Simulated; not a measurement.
**Monolayer of PtSe2, 108 atoms**

What do PBEsol, HSE06 and r²SCAN give for the perfect crystal in this cell, and at what cost?

Method: density functional theory, PAW datasets, plane waves.

### 1 The system as built

108 atoms (36 Pt, 72 Se); a = 22.202 Å, b = 22.202 Å, c = 18.000 Å, α = 90.00°, β = 90.00°, γ = 120.00°.

Plan of the steps: (2) PBEsol single point at the Γ point alone, on 1 × NVIDIA GB300 Max-Q with 8 threads of Arm Neoverse-V2; (3) HSE06 single point at the Γ point alone, on 1 × NVIDIA GB300 Max-Q with 8 threads of Arm Neoverse-V2; (4) r²SCAN single point at the Γ point alone, on 1 × NVIDIA GB300 Max-Q with 8 threads of Arm Neoverse-V2.

### 2 PBEsol on the given atoms

Input file in.yaml:

```yaml
crystal:
  lattice:
    - [22.201625, 0.000000, 0.000000]
    - [-11.100812, 19.227171, 0.000000]
    - [0.000000, 0.000000, 18.000000]
  atoms:
    - { symbol: Pt, position: [0.000000, 0.000000, 0.500000] }
    - { symbol: Pt, position: [0.000000, 0.166667, 0.500000] }
    - { symbol: Pt, position: [0.000000, 0.333333, 0.500000] }
    - { symbol: Pt, position: [0.000000, 0.500000, 0.500000] }
    - { symbol: Pt, position: [0.000000, 0.666667, 0.500000] }
    - { symbol: Pt, position: [0.000000, 0.833333, 0.500000] }
    - { symbol: Pt, position: [0.166667, 0.000000, 0.500000] }
    - { symbol: Pt, position: [0.166667, 0.166667, 0.500000] }
    - { symbol: Pt, position: [0.166667, 0.333333, 0.500000] }
    - { symbol: Pt, position: [0.166667, 0.500000, 0.500000] }
    - { symbol: Pt, position: [0.166667, 0.666667, 0.500000] }
    - { symbol: Pt, position: [0.166667, 0.833333, 0.500000] }
    - { symbol: Pt, position: [0.333333, 0.000000, 0.500000] }
    - { symbol: Pt, position: [0.333333, 0.166667, 0.500000] }
    - { symbol: Pt, position: [0.333333, 0.333333, 0.500000] }
    - { symbol: Pt, position: [0.333333, 0.500000, 0.500000] }
    - { symbol: Pt, position: [0.333333, 0.666667, 0.500000] }
    - { symbol: Pt, position: [0.333333, 0.833333, 0.500000] }
    - { symbol: Pt, position: [0.500000, 0.000000, 0.500000] }
    - { symbol: Pt, position: [0.500000, 0.166667, 0.500000] }
    - { symbol: Pt, position: [0.500000, 0.333333, 0.500000] }
    - { symbol: Pt, position: [0.500000, 0.500000, 0.500000] }
    - { symbol: Pt, position: [0.500000, 0.666667, 0.500000] }
    - { symbol: Pt, position: [0.500000, 0.833333, 0.500000] }
    - { symbol: Pt, position: [0.666667, 0.000000, 0.500000] }
    - { symbol: Pt, position: [0.666667, 0.166667, 0.500000] }
    - { symbol: Pt, position: [0.666667, 0.333333, 0.500000] }
    - { symbol: Pt, position: [0.666667, 0.500000, 0.500000] }
    - { symbol: Pt, position: [0.666667, 0.666667, 0.500000] }
    - { symbol: Pt, position: [0.666667, 0.833333, 0.500000] }
    - { symbol: Pt, position: [0.833333, 0.000000, 0.500000] }
    - { symbol: Pt, position: [0.833333, 0.166667, 0.500000] }
    - { symbol: Pt, position: [0.833333, 0.333333, 0.500000] }
    - { symbol: Pt, position: [0.833333, 0.500000, 0.500000] }
    - { symbol: Pt, position: [0.833333, 0.666667, 0.500000] }
    - { symbol: Pt, position: [0.833333, 0.833333, 0.500000] }
    - { symbol: Se, position: [0.055556, 0.111111, 0.571975] }
    - { symbol: Se, position: [0.055556, 0.277778, 0.571975] }
    - { symbol: Se, position: [0.055556, 0.444444, 0.571975] }
    - { symbol: Se, position: [0.055556, 0.611111, 0.571975] }
    - { symbol: Se, position: [0.055556, 0.777778, 0.571975] }
    - { symbol: Se, position: [0.055556, 0.944444, 0.571975] }
    - { symbol: Se, position: [0.222222, 0.111111, 0.571975] }
    - { symbol: Se, position: [0.222222, 0.277778, 0.571975] }
    - { symbol: Se, position: [0.222222, 0.444444, 0.571975] }
    - { symbol: Se, position: [0.222222, 0.611111, 0.571975] }
    - { symbol: Se, position: [0.222222, 0.777778, 0.571975] }
    - { symbol: Se, position: [0.222222, 0.944444, 0.571975] }
    - { symbol: Se, position: [0.388889, 0.111111, 0.571975] }
    - { symbol: Se, position: [0.388889, 0.277778, 0.571975] }
    - { symbol: Se, position: [0.388889, 0.444444, 0.571975] }
    - { symbol: Se, position: [0.388889, 0.611111, 0.571975] }
    - { symbol: Se, position: [0.388889, 0.777778, 0.571975] }
    - { symbol: Se, position: [0.388889, 0.944444, 0.571975] }
    - { symbol: Se, position: [0.555556, 0.111111, 0.571975] }
    - { symbol: Se, position: [0.555556, 0.277778, 0.571975] }
    - { symbol: Se, position: [0.555556, 0.444444, 0.571975] }
    - { symbol: Se, position: [0.555556, 0.611111, 0.571975] }
    - { symbol: Se, position: [0.555556, 0.777778, 0.571975] }
    - { symbol: Se, position: [0.555556, 0.944444, 0.571975] }
    - { symbol: Se, position: [0.722222, 0.111111, 0.571975] }
    - { symbol: Se, position: [0.722222, 0.277778, 0.571975] }
    - { symbol: Se, position: [0.722222, 0.444444, 0.571975] }
    - { symbol: Se, position: [0.722222, 0.611111, 0.571975] }
    - { symbol: Se, position: [0.722222, 0.777778, 0.571975] }
    - { symbol: Se, position: [0.722222, 0.944444, 0.571975] }
    - { symbol: Se, position: [0.888889, 0.111111, 0.571975] }
    - { symbol: Se, position: [0.888889, 0.277778, 0.571975] }
    - { symbol: Se, position: [0.888889, 0.444444, 0.571975] }
    - { symbol: Se, position: [0.888889, 0.611111, 0.571975] }
    - { symbol: Se, position: [0.888889, 0.777778, 0.571975] }
    - { symbol: Se, position: [0.888889, 0.944444, 0.571975] }
    - { symbol: Se, position: [0.111111, 0.055556, 0.428025] }
    - { symbol: Se, position: [0.111111, 0.222222, 0.428025] }
    - { symbol: Se, position: [0.111111, 0.388889, 0.428025] }
    - { symbol: Se, position: [0.111111, 0.555556, 0.428025] }
    - { symbol: Se, position: [0.111111, 0.722222, 0.428025] }
    - { symbol: Se, position: [0.111111, 0.888889, 0.428025] }
    - { symbol: Se, position: [0.277778, 0.055556, 0.428025] }
    - { symbol: Se, position: [0.277778, 0.222222, 0.428025] }
    - { symbol: Se, position: [0.277778, 0.388889, 0.428025] }
    - { symbol: Se, position: [0.277778, 0.555556, 0.428025] }
    - { symbol: Se, position: [0.277778, 0.722222, 0.428025] }
    - { symbol: Se, position: [0.277778, 0.888889, 0.428025] }
    - { symbol: Se, position: [0.444444, 0.055556, 0.428025] }
    - { symbol: Se, position: [0.444444, 0.222222, 0.428025] }
    - { symbol: Se, position: [0.444444, 0.388889, 0.428025] }
    - { symbol: Se, position: [0.444444, 0.555556, 0.428025] }
    - { symbol: Se, position: [0.444444, 0.722222, 0.428025] }
    - { symbol: Se, position: [0.444444, 0.888889, 0.428025] }
    - { symbol: Se, position: [0.611111, 0.055556, 0.428025] }
    - { symbol: Se, position: [0.611111, 0.222222, 0.428025] }
    - { symbol: Se, position: [0.611111, 0.388889, 0.428025] }
    - { symbol: Se, position: [0.611111, 0.555556, 0.428025] }
    - { symbol: Se, position: [0.611111, 0.722222, 0.428025] }
    - { symbol: Se, position: [0.611111, 0.888889, 0.428025] }
    - { symbol: Se, position: [0.777778, 0.055556, 0.428025] }
    - { symbol: Se, position: [0.777778, 0.222222, 0.428025] }
    - { symbol: Se, position: [0.777778, 0.388889, 0.428025] }
    - { symbol: Se, position: [0.777778, 0.555556, 0.428025] }
    - { symbol: Se, position: [0.777778, 0.722222, 0.428025] }
    - { symbol: Se, position: [0.777778, 0.888889, 0.428025] }
    - { symbol: Se, position: [0.944444, 0.055556, 0.428025] }
    - { symbol: Se, position: [0.944444, 0.222222, 0.428025] }
    - { symbol: Se, position: [0.944444, 0.388889, 0.428025] }
    - { symbol: Se, position: [0.944444, 0.555556, 0.428025] }
    - { symbol: Se, position: [0.944444, 0.722222, 0.428025] }
    - { symbol: Se, position: [0.944444, 0.888889, 0.428025] }
kpoints:
  mp_grid: { grid: [1, 1, 1] }
hamiltonian:
  xc: pbesol
scf:
  occupations: { method: fermi_dirac, width: 0.01 }
output:
  forces: true
  eigenvalues: true
  stress: true
  populations: true
  eigenstates: { kpoints: [[0, 0, 0]], e_range: [-6.0, 6.0], localisation: true }
```

On the command line:

```bash
> dft run in.yaml --threads 8 --pin off --max-ram 118750MiB --runs-dir r --events-out ev --progress --plain --backend cuda --devices 0,
```

### 3 Single point with HSE06

Changes to in.yaml since step 2:

```diff
@@ -117,3 +117,3 @@
 hamiltonian:
-  xc: pbesol
+  xc: hse06
 scf:
@@ -123,3 +123,2 @@
   eigenvalues: true
-  stress: true
   populations: true
```

### 4 r²SCAN single point

Changes to in.yaml since step 3:

```diff
@@ -117,3 +117,3 @@
 hamiltonian:
-  xc: hse06
+  xc: r2scan
 scf:
```

Before running it: what results should come out? Wanted: for each run, top filled to lowest empty; top filled below vacuum; energy; pressure.

**Answer**, as computed:

| level | time | top filled to lowest empty (eV) | top filled below vacuum (eV) | energy (eV/atom) | pressure (GPa) |
| --- | --- | --- | --- | --- | --- |
| PBEsol | 29 s (GPU) | 1.69 | 5.74 | -7744.4467 | 0.00 |
| HSE06 | 17 min (GPU) | 2.29 | 6.17 | -7822.5362 | - |
| r²SCAN | 36 s (GPU) | 1.94 | 6.01 | -7831.4494 | - |

**What this shows.** At the same k points, PBEsol gives a spacing 0.60 eV smaller and r²SCAN gives a spacing 0.34 eV smaller than the 2.29 eV of HSE06. The HSE06 single point took about 34 times as long as the PBEsol one on the same kind of device. No spin–orbit coupling is included; with elements this heavy it would shift the edges. With one k point the spacing samples only the states that fold onto it, so it can exceed the gap over the zone.
